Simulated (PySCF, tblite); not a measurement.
**C4H5ClGe2S: geometry, infrared bands and NMR shifts**

What infrared bands and NMR shifts should C4H5ClGe2S (`C#[C][Ge]([Cl])([C]#C)[S][GeH3]`) show?

Computed with tblite 0.8.0 and PySCF 2.14.0, with density-fitted response routines of our own, on a single molecule in the gas phase. Atoms are numbered from 0 throughout.

## (1) The molecule as given

13 atoms, charge 0, multiplicity 1; geometry from: force field or distance geometry start.

Bonds of the start (Å): C0–C1 1.20, C1–Ge2 1.91, Ge2–Cl3 2.14, Ge2–C4 1.89, C4–C5 1.22, Ge2–S6 2.22, S6–Ge7 2.20, C0–H8 1.06, C5–H9 1.07, Ge7–H10 1.54, Ge7–H11 1.57, Ge7–H12 1.54.

## (2) Optimising the geometry with GFN2-xTB

The job: settings as JSON, then the geometry in Å.

```
{"job": {"kind": "relax", "xc": "GFN2-xTB", "basis": "xTB"}, "charge": 0, "multiplicity": 1}
C      1.565100     2.986700    -0.423100
C      1.170000     1.855700    -0.520400
Ge     0.553900     0.049500    -0.627300
Cl    -0.368900    -0.205200    -2.546200
C      2.080000    -1.053300    -0.495200
C      3.058300    -1.770100    -0.405700
S     -0.834500    -0.234700     1.076300
Ge    -2.895500    -0.728400     0.487000
H      1.883200     3.995700    -0.333700
H      3.916500    -2.404100    -0.293600
H     -3.519500     0.530500    -0.147300
H     -3.644300    -1.084900     1.818700
H     -2.968800    -1.936700    -0.468400
```

Run with:

```console
$ OMP_NUM_THREADS=1 python probes_run.py task.json out
```

One launch serves the whole session: the jobs run in the order shown.

Standard output:

```text
step      E/eV     max force
  0    -617.57357    1.890
  1    -617.59017    3.337
  2    -617.64794    0.519
  3    -617.66185    0.395
  4    -617.67303    1.030
  5    -617.67751    0.960
  6    -617.68482    0.249
  7    -617.68939    0.165
  8    -617.69526    0.323
  9    -617.69857    0.253
 10    -617.70265    0.161
 11    -617.70579    0.142
 12    -617.70807    0.140
 13    -617.70965    0.139
 14    -617.71160    0.151
 15    -617.71489    0.197
 16    -617.71943    0.276
 17    -617.72361    0.206
 18    -617.72617    0.161
 19    -617.72809    0.169
 20    -617.73067    0.211
 21    -617.73416    0.251
 22    -617.73797    0.263
 23    -617.74132    0.202
 24    -617.74431    0.155
 25    -617.74699    0.179
 26    -617.74942    0.175
 27    -617.75135    0.155
 28    -617.75241    0.073
 29    -617.75288    0.066
 30    -617.75318    0.064
 31    -617.75356    0.085
 32    -617.75415    0.095
 33    -617.75487    0.103
 34    -617.75541    0.073
 35    -617.75568    0.044
 36    -617.75586    0.054
 37    -617.75618    0.086
 38    -617.75676    0.117
 39    -617.75756    0.104
 40    -617.75813    0.057
 41    -617.75841    0.035
 42    -617.75860    0.034
 43    -617.75887    0.053
 44    -617.75936    0.088
 45    -617.76002    0.106
 46    -617.76060    0.079
 47    -617.76088    0.035
 48    -617.76099    0.036
 49    -617.76110    0.041
 50    -617.76129    0.051
 51    -617.76154    0.061
 52    -617.76174    0.047
 53    -617.76184    0.024
 54    -617.76190    0.024
 55    -617.76198    0.029
 56    -617.76211    0.051
 57    -617.76230    0.064
 58    -617.76249    0.051
 59    -617.76261    0.034
 60    -617.76266    0.021
 61    -617.76269    0.013
 62    -617.76271    0.021
 63    -617.76276    0.034
 64    -617.76282    0.044
 65    -617.76290    0.037
 66    -617.76295    0.022
 67    -617.76298    0.015
 68    -617.76300    0.021
 69    -617.76304    0.034
 70    -617.76310    0.038
 71    -617.76317    0.036
 72    -617.76322    0.014
 73    -617.76324    0.007
```

Relaxation path: (not every step is listed)

```csv
step,energy from step 0 (eV),largest force (eV/Å)
0,0.0000,1.8901
1,-0.0166,3.3369
2,-0.0744,0.5188
3,-0.0883,0.3951
4,-0.0995,1.0303
5,-0.1039,0.9599
6,-0.1112,0.2495
7,-0.1158,0.1655
8,-0.1217,0.3235
14,-0.1380,0.1506
20,-0.1571,0.2108
26,-0.1758,0.1747
32,-0.1806,0.0949
38,-0.1832,0.1167
44,-0.1858,0.0877
50,-0.1877,0.0513
56,-0.1885,0.0514
62,-0.1891,0.0208
68,-0.1894,0.0206
69,-0.1895,0.0342
70,-0.1895,0.0381
71,-0.1896,0.0364
72,-0.1897,0.0141
73,-0.1897,0.0067
```

Close pairs (by a distance rule), those that changed most:

```csv
bond,before (Å),after (Å),change (Å)
Ge7–H11,1.569,1.498,-0.070
Ge7–H12,1.542,1.500,-0.042
Ge7–H10,1.542,1.500,-0.042
Ge2–C4,1.887,1.917,+0.029
Ge2–Cl3,2.144,2.119,-0.026
Ge2–S6,2.216,2.239,+0.023
C5–H9,1.073,1.054,-0.019
C4–C5,1.216,1.202,-0.014
```

The end geometry stands in the next job.

## (3) Infrared spectrum with GFN2-xTB

The job: settings as JSON, then the geometry in Å.

```
{"job": {"kind": "ir", "xc": "GFN2-xTB", "basis": "xTB"}, "charge": 0, "multiplicity": 1}
C      1.448908     3.045736    -0.431362
C      1.110706     1.891883    -0.451953
Ge     0.502946     0.072673    -0.451568
Cl    -0.591915    -0.251690    -2.236107
C      2.036434    -1.076952    -0.461261
C      2.966754    -1.838768    -0.453742
S     -0.758719    -0.350395     1.348566
Ge    -2.726056    -0.699929     0.409397
H      1.760384     4.052338    -0.422635
H      3.791159    -2.494790    -0.454422
H     -3.187419     0.495349    -0.370623
H     -3.641708    -0.934042     1.572096
H     -2.715863    -1.910928    -0.475362
```

Standard output:

```text
mode    cm-1     km/mol
  1      -3.2      1.23
  2      64.3      0.20
  3      64.9      0.64
  4      73.1      0.52
  5      87.8      1.81
  6     104.7      2.87
  7     122.9      0.99
  8     175.5      0.22
  9     232.4     18.52
 10     246.3      0.11
 11     271.8     44.78
 12     297.8     41.76
 13     332.5     17.77
 14     361.4     55.66
 15     393.0     57.58
 16     468.3     61.87
 17     491.4     45.15
 18     504.7     71.33
 19     532.7     94.48
 20     669.5     12.71
 21     671.3      9.27
 22     673.1     79.50
 23     675.1     50.30
 24     746.9    494.24
 25     826.2    114.29
 26     831.8    127.83
 27    1933.8     73.66
 28    2017.3    363.31
 29    2041.4    464.31
 30    2177.2     31.26
 31    2178.5     19.19
 32    3338.1      2.83
 33    3339.7      3.26
```

Which atoms move in the most intense modes:

```csv
cm⁻¹,km/mol,atoms
533,94.5,"H11 46 %, H10 22 %, H12 21 %"
673,79.5,"H8 53 %, H9 30 %, C0 10 %"
747,494.2,"H11 36 %, H10 31 %, H12 30 %"
826,114.3,"H11 44 %, H10 43 %, H12 11 %"
832,127.8,"H12 56 %, H10 23 %, H11 20 %"
1934,73.7,"H10 39 %, H12 37 %, H11 23 %"
2017,363.3,"H12 51 %, H10 48 %"
2041,464.3,"H11 75 %, H10 12 %, H12 11 %"
```

## (4) NMR shieldings: PBE0/pcSseg-1

Settings changed since step 3:

```diff
@@ -1,2 +1,2 @@
-{"job": {"kind": "ir", "xc": "GFN2-xTB", "basis": "xTB"}, "charge": 0, "multiplicity": 1}
+{"job": {"kind": "nmr", "xc": "PBE0", "basis": "pcSseg-1"}, "charge": 0, "multiplicity": 1}
 C      1.448908     3.045736    -0.431362
```

Level: GIAO PBE0/pcSseg-1 NMR shielding, non-relativistic, gas phase.

Standard output:

```text
coarse grid: 60544 points
cycle   1  E = -5166.1042655989  dE = -3.771e-01  |g| = 1.369e+00  |ddm| = 4.174e+00
cycle   2  E = -5166.0037954371  dE =  1.005e-01  |g| = 1.521e+00  |ddm| = 1.992e+00
cycle   3  E = -5166.2687939935  dE = -2.650e-01  |g| = 2.207e-01  |ddm| = 1.307e+00
cycle   4  E = -5166.2723418321  dE = -3.548e-03  |g| = 1.801e-01  |ddm| = 3.019e-01
cycle   5  E = -5166.2803033796  dE = -7.962e-03  |g| = 2.389e-02  |ddm| = 1.242e-01
cycle   6  E = -5166.2804335793  dE = -1.302e-04  |g| = 4.725e-03  |ddm| = 2.938e-02
cycle   7  E = -5166.2804381174  dE = -4.538e-06  |g| = 1.562e-03  |ddm| = 6.837e-03
final grid: 121264 points
cycle   8  E = -5166.2803809697  dE =  2.492e-07  |g| = 1.929e-03  |ddm| = 4.317e-03
cycle   9  E = -5166.2803797075  dE =  1.262e-06  |g| = 2.930e-03  |ddm| = 5.037e-03
cycle  10  E = -5166.2803817793  dE = -2.072e-06  |g| = 7.861e-04  |ddm| = 2.913e-03
cycle  11  E = -5166.2803819299  dE = -1.506e-07  |g| = 8.404e-05  |ddm| = 5.952e-04
cycle  12  E = -5166.2803819317  dE = -1.799e-09  |g| = 2.461e-05  |ddm| = 9.910e-05
cycle  13  E = -5166.2803819319  dE = -1.437e-10  |g| = 4.211e-06  |ddm| = 1.735e-05
converged SCF energy = -5166.2803819319

GIAO shielding tensors (ppm)
atom      isotropic    diamagn.    paramagn.     s11        s22        s33       span
  0 C       86.116     258.735    -172.619      5.889      8.316    244.145    238.256
  1 C       96.875     269.208    -172.333     -3.789      1.263    293.151    296.940
  2 Ge    1348.042    2750.441   -1402.399   1265.695   1341.230   1437.201    171.506
  3 Cl     872.839    1147.663    -274.824    820.589    828.276    969.652    149.063
  4 C       97.154     268.581    -171.427     -2.743      1.066    293.140    295.883
  5 C       85.863     258.642    -172.779      5.537      7.473    244.580    239.043
  6 S      718.247    1057.067    -338.820    608.618    619.884    926.237    317.619
  7 Ge    1503.271    2754.921   -1251.650   1390.690   1487.884   1631.238    240.547
  8 H       29.568      32.533      -2.965     24.200     24.333     40.171     15.971
  9 H       29.570      32.449      -2.879     24.213     24.294     40.204     15.991
 10 H       27.055      27.914      -0.859     19.525     23.678     37.961     18.435
 11 H       27.305      27.596      -0.291     19.972     21.712     40.231     20.259
 12 H       27.045      27.896      -0.851     19.437     23.659     38.039     18.602
```

Run time: 93 s. Hardware: 1 thread of Arm Neoverse N1, shared host; peak memory 1.1 GiB.

The references, computed at this level on geometries of the same kind, shield at (ppm): 1H TMS 31.72, 13C TMS 186.9, 33S CS2 504, 73Ge GeMe4 1331, 35Cl HCl 950. Their shielding less the atom's gives the shift. The references are single molecules in the gas phase. Atoms listed in one row are averaged.

```csv
atoms,environment,σ (ppm),δ (ppm)
"C0, C5",terminal alkyne carbon,86.0,100.9
"C1, C4",alkyne carbon,97.0,89.9
"H10, H11, H12",hydrogen on a germanium bonded to S,27.13,4.58
"H8, H9",hydrogen on a terminal alkyne carbon,29.57,2.15
Ge2,"germanium bonded to 2 C, Cl, S",1348,-17
Ge7,"germanium bonded to S, 3 H",1503,-172
Cl3,chlorine bonded to Ge,873,77
S6,sulfur bonded to 2 Ge,718,-215
```

Charges from the same density, by scheme (e):

```csv
atoms,Mulliken,IAO,Hirshfeld,ESP fit
"C0, C5",-0.29,-0.16,-0.07,-0.41
"C1, C4",-0.16,-0.31,-0.16,0.06
Ge2,1.16,0.94,0.43,0.19
Cl3,-0.28,-0.27,-0.10,-0.11
S6,-0.33,-0.37,-0.16,-0.18
Ge7,0.15,0.45,0.28,0.11
```

Mayer bond orders: C0–C1 2.71, C1–Ge2 0.79, Ge2–Cl3 0.97, Ge2–C4 0.80, C4–C5 2.71, Ge2–S6 1.05, S6–Ge7 0.95.

## (5) What came out

| quantity | value |
| --- | --- |
| strongest single infrared mode (GFN2-xTB) | 747 cm⁻¹, 494 km/mol |
| zero-point energy (GFN2-xTB) | 38.5 kcal/mol |
| 13C shifts against TMS (PBE0/pcSseg-1, means over atoms taken as alike) | 100.9, 89.9 ppm |
| 1H shifts against TMS (PBE0/pcSseg-1, means over atoms taken as alike) | 4.58, 2.15 ppm |
| 73Ge shifts against GeMe4 (PBE0/pcSseg-1) | -17, -172 ppm |
| 35Cl shifts against HCl (PBE0/pcSseg-1) | 77 ppm |
| 33S shifts against CS2 (PBE0/pcSseg-1) | -215 ppm |

In words: Over 73 steps the energy fell by 0.190 eV; of the close pairs, Ge7–H11 changed most, 1.569 to 1.498 Å. The lowest mode is slightly imaginary (3i cm⁻¹), a soft motion within the noise of the Hessian, so the minimum is not strictly shown. The strongest single mode, at 747 cm⁻¹, has its largest shares on H11, H10 and H12 (the list is cut at 3 atoms). Unscaled tight-binding wavenumbers are off by several per cent, some by more. Its intensities can rank the bands wrongly. At PBE0/pcSseg-1: The largest span, 318 ppm, is at S6, where the paramagnetic term is -339 ppm. Spin-orbit coupling is left out, which matters for shieldings and couplings at and beside the heavy atoms.
